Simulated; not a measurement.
**Ba3Cr: a trial structure relaxed**

Where does Ba3Cr go from the start given, A15 type (Pm-3n, No. 223)?

Program: an electronic-structure code. Level of theory: DFT PBE, scalar-relativistic, plane waves, PAW. These are calculated values, not measurements.

### Step 1. The system as given

It takes space group Pm-3n (No. 223, cubic). The conventional cell has a = 6.370 Å, b = 6.370 Å, c = 6.370 Å, α = 90.00°, β = 90.00°, γ = 90.00°. Ba (site symmetry -4m2) has 2 Ba at 3.19 Å and 4 Cr at 3.56 Å as nearest neighbours. Cr (site symmetry m-3) is surrounded by 12 Ba at 3.56 Å.

Structure file:

```xyz
8
Lattice="6.3700 0.0000 0.0000 0.0000 6.3700 0.0000 0.0000 0.0000 6.3700" Properties=species:S:1:pos:R:3 pbc="T T T"
Ba    0.0000    3.1850    1.5925
Ba    0.0000    3.1850    4.7775
Ba    1.5925    0.0000    3.1850
Ba    4.7775    0.0000    3.1850
Ba    3.1850    4.7775    0.0000
Ba    3.1850    1.5925    0.0000
Cr    0.0000    0.0000    0.0000
Cr    3.1850    3.1850    3.1850
```

This is candidate A: A15 type (Pm-3n, No. 223).

### Step 2. A first look at the start (candidate A)

input.yaml

```yaml
crystal:
  lattice:
    - [6.3700443237, 0.0, 0.0]
    - [0.0, 6.3700443237, 0.0]
    - [0.0, 0.0, 6.3700443237]
  atoms:
    - { symbol: Ba, position: [0.0, 0.5, 0.25] }
    - { symbol: Ba, position: [0.0, 0.5, 0.75] }
    - { symbol: Ba, position: [0.25, 0.0, 0.5] }
    - { symbol: Ba, position: [0.75, 0.0, 0.5] }
    - { symbol: Ba, position: [0.5, 0.75, 0.0] }
    - { symbol: Ba, position: [0.5, 0.25, 0.0] }
    - { symbol: Cr, position: [0.0, 0.0, 0.0], spin: 3.0 }
    - { symbol: Cr, position: [0.5, 0.5, 0.5], spin: 3.0 }
basis:
  ecutwfc: 420
kpoints:
  mp_grid: { grid: [4, 4, 4] }
hamiltonian:
  xc: pbe
scf:
  occupations: { method: gaussian, width: 0.1 }
  lower_state_search: "off"
output:
  forces: true
  stress: true
  eigenvalues: true
  populations: true
magnetization:
  spin_polarized: true
```

Run with:

```
> dft run input.yaml --threads 1 --pin off --max-ram 2560MiB --backend cpu --events-out ev --progress --plain --runs-dir out
```

Log:

```text
[... 44 lines left out ...]
SCF 1 converged in 14 iterations: F = -42446.198962 eV  dr2 = 7.22e-9
SCF converged after 14 iterations
Magnetization: 8.6865 μB (48.3433 up, 39.6567 down)
Absolute magnetization: 10.5882 μB (∫|ρ↑−ρ↓|, with the PAW one-centre terms)
Spin contamination: 1.1104 ħ² per cell (⟨S²⟩ above its minimum at these occupations)
Per-site moments (μB) at R_I (Å): [(-0.029151445081508874, 1.3138216417631252), (-0.0291514450815093, 1.3138216417631252), (-0.02915144508150903, 1.3138216417631252), (-0.0291514450815098, 1.3138216417631252), (-0.029151445081510217, 1.3138216417631252), (-0.029151445081510012, 1.3138216417631252), (4.3081114077190685, 1.468897250646362), (4.308111407719064, 1.468897250646362)]
Free energy (F): -42446.198962 eV
Harris-Foulkes:  -42446.198962 eV  (|F-HF|=7.27e-9)
Internal energy: -42446.153610 eV  (E = F + TS)
E sigma→0 (E₀):  -42446.176286 eV
Entropy (-TS):   -0.045352 eV (-5.669 meV/atom)
Fermi energy:    11.045817 eV
--- Per-component energies (eV) ---
  E_band       = -668.432344
  E_kinetic    = 1712.972635
  E_local      = -5477.082248  (includes V_loc(G=0)·N_el)
  E_nonlocal   = 521.132546
  E_hartree    = 2230.015945
  E_xc         = -1289.159714
  E_vxc        = -1173.370073  (∫ρ·V_xc dr)
  E_paw        = -33758.909751  (= ΣΔE_a)
  E_vpaw       = -712.122027  (= ΣTr[D̂ρ^β])
  E_aug_tail   = 0.000737  (compensation charges beyond the density's cutoff)
  E_ewald      = -6385.123761
  E_smearing   = -0.045352  (= −TS)
  E_closure    = 0.000000  (closes the sum)
  Σ components = -42446.198962   (vs F -42446.198962, Δ=0.00e0)
--- Forces (eV/Å), atoms counted from 1 ---
  atom   1  Ba     0.00000000     0.00000000     0.00000000
  atom   2  Ba     0.00000000     0.00000000     0.00000000
  atom   3  Ba    -0.00000000    -0.00000000     0.00000000
  atom   4  Ba     0.00000000     0.00000000     0.00000000
  atom   5  Ba     0.00000000     0.00000000     0.00000000
  atom   6  Ba    -0.00000000     0.00000000     0.00000000
  atom   7  Cr     0.00000000    -0.00000000     0.00000000
  atom   8  Cr     0.00000000    -0.00000000     0.00000000
  max |Σ_I F_I| component: 3.04e-18 eV/Å
--- Stress (GPa, compression-positive) ---
        7.486338      -0.000000      -0.000000
       -0.000000       7.486338       0.000000
        0.000000       0.000000       7.486338
  P = ⅓ Tr σ = 7.4863 GPa (74.863 kbar)
--- Band table (eV; the first three rows and the last of 20) ---
  k-point 0 ↑: bands = ["-61.6482", "-61.6482", "-33.0224", "-33.0224", "-33.0224", "-33.0224", "-33.0224", "-33.0224", "-17.4199", "-17.2101", "-17.2101", "-16.7426", "-16.7426", "-16.7426", "-4.2246", "-4.2246", "-3.8996", "-3.0493", "-3.0493", "-3.0493", "-2.1818", "-2.1818", "-2.1818", "-2.0512", "-2.0512", "-2.0512", "-1.8514", "-1.8514", "-1.8514", "-0.8221", "-0.8221", "-0.8221", "7.2344", "8.2900", "9.3258", "9.3258", "9.5963", "9.5963", "9.5963", "9.6677", "9.6677", "9.7118", "9.7118", "9.7118", "9.9939", "9.9939", "9.9939", "10.6375", "10.6375", "10.6375", "11.5234", "11.6654", "11.6692", "11.6692", "12.6761", "12.6761", "12.6761"]
  k-point 1 ↑: bands = ["-61.6482", "-61.6482", "-33.0224", "-33.0224", "-33.0224", "-33.0224", "-33.0224", "-33.0224", "-17.3794", "-17.2348", "-17.1578", "-16.8242", "-16.7426", "-16.7426", "-4.2091", "-4.1197", "-3.6651", "-3.0438", "-3.0438", "-2.8842", "-2.2811", "-2.2811", "-2.1967", "-2.1356", "-1.9178", "-1.9178", "-1.9021", "-1.8890", "-1.8890", "-1.4265", "-0.8247", "-0.8247", "7.6007", "8.1438", "9.2910", "9.4495", "9.4495", "9.4690", "9.5012", "9.5980", "9.6081", "9.6703", "9.6834", "9.6834", "10.1198", "10.2970", "10.2970", "10.7857", "10.8731", "10.8731", "11.4823", "11.7078", "11.9666", "11.9669", "12.2837", "12.2837", "12.5093"]
  k-point 2 ↑: bands = ["-61.6482", "-61.6482", "-33.0224", "-33.0224", "-33.0224", "-33.0224", "-33.0224", "-33.0224", "-17.2997", "-17.2997", "-17.0052", "-17.0052", "-16.7425", "-16.7425", "-4.1637", "-4.1637", "-3.0406", "-3.0406", "-2.6695", "-2.6695", "-2.5233", "-2.5233", "-2.3134", "-2.3134", "-2.0211", "-2.0211", "-1.9657", "-1.9657", "-1.8097", "-1.8097", "-0.8276", "-0.8276", "8.0782", "8.0782", "9.2213", "9.2213", "9.3411", "9.3411", "9.6164", "9.6164", "9.6168", "9.6168", "9.6713", "9.6713", "10.2515", "10.2515", "10.7024", "10.7024", "10.9493", "10.9493", "11.7542", "11.7542", "12.4332", "12.4332", "12.6089", "12.6089", "12.6091"]
  k-point 9 ↓: bands = ["-57.8340", "-57.8340", "-29.2538", "-29.2538", "-29.2538", "-29.2538", "-29.2538", "-29.2538", "-17.0427", "-17.0427", "-17.0427", "-17.0427", "-17.0427", "-17.0427", "-2.9514", "-2.9514", "-2.8886", "-2.8886", "-2.8886", "-2.8886", "-2.8886", "-2.8886", "-2.1665", "-2.1665", "-2.1665", "-2.1665", "-2.1665", "-2.1665", "-1.9933", "-1.9933", "-1.9933", "-1.9933", "10.2574", "10.2574", "10.8743", "10.8743", "10.8743", "10.8743", "10.8743", "10.8743", "11.2650", "11.2650", "11.2650", "11.2650", "11.2650", "11.2650", "11.7747", "11.7747", "11.7747", "11.7747", "13.2392", "13.2392", "13.2392", "13.2392", "13.2392", "13.2392", "14.6191"]
--- Löwdin populations: 8 sites ---
  site symbol       q [e]    m [muB]
     0     Ba      8.8109    -0.0475
     1     Ba      8.8109    -0.0475
     2     Ba      8.8109    -0.0475
     3     Ba      8.8109    -0.0475
     4     Ba      8.8109    -0.0475
     5     Ba      8.8109    -0.0475
     6     Cr     14.5253     4.4910
     7     Cr     14.5253     4.4910
  spilling = 0.069133 (of n_electrons = 88.000000)
```

It took 20 s on 1 thread of Intel Xeon 6975P-C (Granite Rapids), shared host; peak memory 0.7 GiB.

By site:

```csv
atom,moment in the atom's sphere (μB),Löwdin electrons
Ba1,-0.03,8.81
Ba2,-0.03,8.81
Ba3,-0.03,8.81
Ba4,-0.03,8.81
Ba5,-0.03,8.81
Ba6,-0.03,8.81
Cr7,4.31,14.53
Cr8,4.31,14.53
```

The Löwdin counts miss 6.08 of the 88 electrons, which the atomic orbitals do not span, so they are no charges.

Read-out: pressure 7.5 GPa, largest force 0.00 eV/Å, gap on this mesh none (metal). Stress or forces are large, so a loose relaxation on a coarse mesh comes first.

[end of part 1 of 4]
